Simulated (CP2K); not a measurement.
# BLYP-D3(BJ)/DZVP-MOLOPT-SR-GTH (core potential) run of CH4BFOSi (SMILES O=CB[SiH2]F)

What is the vertical ionisation energy of CH4BFOSi at BLYP-D3(BJ)/DZVP-MOLOPT-SR-GTH (core potential)? 

The results are computed with CP2K 2026.2.

1 further run of the same task is left out (set aside as unsound or not needed).

**1. Starting point**

The species is CH4BFOSi (9 atoms), meant as a singlet with charge 0. As SMILES, `O=CB[SiH2]F`. Geometry: relaxed at PBE0-D4/def2-TZVP. This is one conformer, not always the lowest.

Bond lengths: O1–C2 1.227 Å, C2–B3 1.522 Å, B3–Si4 2.001 Å, Si4–F5 1.610 Å, C2–H6 1.099 Å, B3–H7 1.195 Å, Si4–H8 1.489 Å, Si4–H9 1.486 Å. Some angles: O1–C2–B3 90.0°, C2–B3–Si4 120.9°, B3–Si4–F5 110.9°, O1–C2–H6 122.9°, B3–C2–H6 147.1°, C2–B3–H7 117.0°, Si4–B3–H7 122.0°, B3–Si4–H8 109.8°, B3–Si4–H9 112.6°, F5–Si4–H8 107.4°.

**2. A single-point energy at BLYP-D3(BJ)/DZVP-MOLOPT-SR-GTH (core potential)**

molecule.xyz

```xyz
9

O     -0.789500     0.780400     1.703800
C     -0.128300     1.442100     0.910400
B      0.628100     0.188700     0.495800
Si    -0.077200    -1.007600    -0.945000
F     -1.360800    -0.349200    -1.659700
H     -0.262400     2.525000     0.778500
H      1.608700    -0.084900     1.121700
H      0.964000    -1.202600    -1.991900
H     -0.494200    -2.338100    -0.430900
```

qs.inp

```
&GLOBAL
  PROJECT_NAME qs
  RUN_TYPE ENERGY
  PRINT_LEVEL MEDIUM
&END GLOBAL

&FORCE_EVAL
  METHOD QUICKSTEP
  &DFT
    BASIS_SET_FILE_NAME BASIS_MOLOPT
    POTENTIAL_FILE_NAME GTH_POTENTIALS
    # Quickstep
    &QS
      METHOD GPW
      EPS_DEFAULT 1.0E-10
    &END QS
    &MGRID
      CUTOFF 400
      REL_CUTOFF 50
      NGRIDS 4
    &END MGRID
    # cluster boundary conditions
    &POISSON
      PERIODIC NONE
      POISSON_SOLVER MULTIPOLE
    &END POISSON
    # SCF settings
    &SCF
      SCF_GUESS ATOMIC
      EPS_SCF 1.0E-06
      MAX_SCF 30
      &OT
        MINIMIZER DIIS
        PRECONDITIONER FULL_SINGLE_INVERSE
      &END OT
      &OUTER_SCF
        EPS_SCF 1.0E-06
        MAX_SCF 5
      &END OUTER_SCF
    &END SCF
    # functional
    &XC
      &XC_FUNCTIONAL BLYP
      &END XC_FUNCTIONAL
      &VDW_POTENTIAL
        POTENTIAL_TYPE PAIR_POTENTIAL
        &PAIR_POTENTIAL
          TYPE DFTD3(BJ)
          PARAMETER_FILE_NAME dftd3.dat
          REFERENCE_FUNCTIONAL BLYP
          R_CUTOFF 15
        &END PAIR_POTENTIAL
      &END VDW_POTENTIAL
    &END XC
    &PRINT
      &MOMENTS
        PERIODIC F
        REFERENCE COM
        MAX_MOMENT 1
      &END MOMENTS
      &MO_CUBES
        NLUMO 5
        NHOMO -1
        WRITE_CUBE F
      &END MO_CUBES
      &HIRSHFELD OFF
      &END HIRSHFELD
    &END PRINT
  &END DFT
  &SUBSYS
    # box in angstrom
    &CELL
      ABC 10 11.9 10.7
      PERIODIC NONE
    &END CELL
    &TOPOLOGY
      COORD_FILE_NAME molecule.xyz
      COORD_FILE_FORMAT XYZ
      &CENTER_COORDINATES
      &END CENTER_COORDINATES
    &END TOPOLOGY
    &KIND O
      BASIS_SET DZVP-MOLOPT-SR-GTH-q6
      POTENTIAL GTH-BLYP-q6
    &END KIND
    &KIND C
      BASIS_SET DZVP-MOLOPT-SR-GTH-q4
      POTENTIAL GTH-BLYP-q4
    &END KIND
    &KIND B
      BASIS_SET DZVP-MOLOPT-SR-GTH-q3
      POTENTIAL GTH-BLYP-q3
    &END KIND
    &KIND Si
      BASIS_SET DZVP-MOLOPT-SR-GTH-q4
      POTENTIAL GTH-BLYP-q4
    &END KIND
    &KIND F
      BASIS_SET DZVP-MOLOPT-SR-GTH-q7
      POTENTIAL GTH-BLYP-q7
    &END KIND
    &KIND H
      BASIS_SET DZVP-MOLOPT-SR-GTH-q1
      POTENTIAL GTH-BLYP-q1
    &END KIND
  &END SUBSYS
&END FORCE_EVAL
```

The run is started by

```
$ OMP_NUM_THREADS=1 cp2k.psmp qs.inp > qs.out
```

What it wrote, cut to the lines that bear on the results:

```text
CP2K| version string:                                       CP2K version 2026.2
[...]
 GLOBAL| Method name                                                        CP2K
[...]
 GLOBAL| Run type                                                         ENERGY
[...]
 DFT| Spin restricted Kohn-Sham (RKS) calculation                            RKS
 DFT| Multiplicity                                                             1
[...]
 DFT| Charge                                                                   0
[...]
 FUNCTIONAL| BECKE88:
 FUNCTIONAL| LYP:
[...]
 QS| Method:                                                                 GPW
[...]
 QS| Density cutoff [a.u.]:                                                200.0
[...]
 QS| Relative density cutoff [a.u.]:                                        25.0
[...]
                             - Atoms:                                          9
[...]
                             - Spherical basis functions:                     85
[...]
 Number of electrons:                                                         28
[...]
     1 OT DIIS     0.80E-01    3.2     0.15868562       -52.2121614392 -5.22E+01
[...]
     5 OT DIIS     0.80E-01    2.7     0.00000074       -54.9938814329 -3.75E-10
  *** SCF run converged in     5 steps ***
[...]
  Overlap energy of the core charge distribution:               0.00000295359490
  Self energy of the core charge distribution:               -141.59747767635926
  Core Hamiltonian energy:                                     40.50649772811263
  Hartree energy:                                              59.60683155133339
  Exchange-correlation energy:                                -13.49614967327762
  Dispersion energy:                                           -0.01358631635159
  Total energy:                                               -54.99388143294755
[...]
                     Mulliken Population Analysis
 #  Atom  Element  Kind  Atomic population                           Net charge
       1     O        1          6.159811                             -0.159811
       2     C        2          3.841559                              0.158441
       3     B        3          3.076659                             -0.076659
       4     Si       4          3.756396                              0.243604
       5     F        5          7.363682                             -0.363682
       6     H        6          0.941732                              0.058268
       7     H        6          0.930705                              0.069295
       8     H        6          0.965873                              0.034127
       9     H        6          0.963584                              0.036416
 # Total charge                             28.000000                 -0.000000
[...]
  Dipole moment [Debye]
    X=  0.1606483E+01 Y=  0.1395762E+01 Z=  0.1718251E+00  Total=      2.1350562
[...]
 HOMO - LUMO gap [eV] :    3.953212
 ENERGY| Total FORCE_EVAL ( QS ) energy [hartree]            -54.993881432947546
[...]
```

It took 1.9 min on 1 thread of Intel Xeon at 2.70GHz, shared host; peak memory 1 GiB.

**3. The doublet cation, same level**

molecule.xyz is that of step 2.

calc.inp

```
&global
  project_name calc
  run_type ENERGY
  print_level MEDIUM
&end

&force_eval
  method QS
  &dft
    basis_set_file_name BASIS_MOLOPT
    potential_file_name GTH_POTENTIALS
    charge 1
    multiplicity 2
    lsd T
    # Quickstep
    &qs
      method GPW
      eps_default 1.0E-10
    &end
    # real-space grids
    &mgrid
      cutoff 400
      rel_cutoff 50
      ngrids 4
    &end
    # no periodic images
    &poisson
      periodic NONE
      poisson_solver MULTIPOLE
    &end
    &scf
      scf_guess ATOMIC
      eps_scf 1.0E-05
      max_scf 40
      &ot
        minimizer DIIS
        preconditioner FULL_ALL
      &end
      &outer_scf
        eps_scf 1.0E-05
        max_scf 2
      &end
    &end
    &xc
      &xc_functional BLYP
      &end
      &vdw_potential
        potential_type PAIR_POTENTIAL
        &pair_potential
          type DFTD3(BJ)
          parameter_file_name dftd3.dat
          reference_functional BLYP
          r_cutoff 15
        &end
      &end
    &end
    # extra output
    &print
      &moments
        periodic F
        reference COM
        max_moment 1
      &end
      &mo_cubes
        nlumo 2
        nhomo -1
        write_cube F
      &end
      &hirshfeld OFF
      &end
    &end
  &end
  # atoms, cell and kinds
  &subsys
    # box in angstrom
    &cell
      abc 10 11.9 10.7
      periodic NONE
    &end
    &topology
      coord_file_name molecule.xyz
      coord_file_format XYZ
      &center_coordinates
      &end
    &end
    &kind O
      basis_set DZVP-MOLOPT-SR-GTH-q6
      potential GTH-BLYP-q6
    &end
    &kind C
      basis_set DZVP-MOLOPT-SR-GTH-q4
      potential GTH-BLYP-q4
    &end
    &kind B
      basis_set DZVP-MOLOPT-SR-GTH-q3
      potential GTH-BLYP-q3
    &end
    &kind Si
      basis_set DZVP-MOLOPT-SR-GTH-q4
      potential GTH-BLYP-q4
    &end
    &kind F
      basis_set DZVP-MOLOPT-SR-GTH-q7
      potential GTH-BLYP-q7
    &end
    &kind H
      basis_set DZVP-MOLOPT-SR-GTH-q1
      potential GTH-BLYP-q1
    &end
  &end
&end
```

The run is started by

```
$ OMP_NUM_THREADS=1 cp2k.psmp calc.inp > calc.out
```

What it wrote, cut to the lines that bear on the results:

```text
CP2K| version string:                                       CP2K version 2026.2
[...]
 GLOBAL| Method name                                                        CP2K
[...]
 GLOBAL| Run type                                                         ENERGY
[...]
 DFT| Spin unrestricted (spin-polarized) Kohn-Sham calculation               UKS
 DFT| Multiplicity                                                             2
[...]
 DFT| Charge                                                                   1
[...]
 FUNCTIONAL| BECKE88:
 FUNCTIONAL| LYP:
[...]
 QS| Method:                                                                 GPW
[...]
 QS| Density cutoff [a.u.]:                                                200.0
[...]
 QS| Relative density cutoff [a.u.]:                                        25.0
[...]
                             - Atoms:                                          9
[...]
                             - Spherical basis functions:                     85
[...]
 Number of electrons:                                                         14
[...]
     1 OT DIIS     0.15E+00    5.4     0.10430103       -51.6231864599 -5.16E+01
[...]
    12 OT DIIS     0.15E+00    5.5     0.00000766       -54.6323324422 -7.92E-08
  *** SCF run converged in    12 steps ***
[...]
  Overlap energy of the core charge distribution:               0.00000295359490
  Self energy of the core charge distribution:               -141.59747767635926
  Core Hamiltonian energy:                                     40.07152870834906
  Hartree energy:                                              60.04538106994187
  Exchange-correlation energy:                                -13.13818118132743
  Dispersion energy:                                           -0.01358631635159
  Total energy:                                               -54.63233244215245
[...]
  Dipole moment [Debye]
    X=  0.3175371E+01 Y=  0.1842074E+01 Z=  0.2036259E+01  Total=      4.1979243
[...]
 HOMO - LUMO gap [eV] :    0.322213
 ENERGY| Total FORCE_EVAL ( QS ) energy [hartree]            -54.632332442152446
[...]
```

Run time: 8.4 min. Hardware: 1 thread of Intel Xeon at 2.70GHz, shared host; peak memory 1.3 GiB.

**4. Summary of results**

Level: BLYP-D3(BJ)/DZVP-MOLOPT-SR-GTH (core potential).

| quantity | value |
| --- | --- |
| singlet CH4BFOSi: total energy | -54.99388 Eh |
| singlet CH4BFOSi: dipole moment | 2.14 D |
| singlet CH4BFOSi: HOMO energy | -6.65 eV |
| singlet CH4BFOSi: LUMO energy | -2.70 eV |
| singlet CH4BFOSi: HOMO–LUMO gap | 3.95 eV |
| singlet CH4BFOSi: dispersion energy | -35.67 kJ/mol |
| doublet cation: total energy | -54.63233 Eh |
| doublet cation: HOMO energy (highest over α and β) | -13.27 eV |
| doublet cation: LUMO energy (lowest over α and β) | -12.94 eV |
| doublet cation: dispersion energy | -35.67 kJ/mol |
| doublet cation: ⟨S²⟩ | 0.760 |
| vertical ionisation energy (to the doublet cation) | 9.838 eV |

Removing an electron at fixed nuclei costs 9.84 eV (227 kcal/mol). −ε(HOMO) before ionisation, 6.65 eV, is 3.19 eV below this ionisation energy.
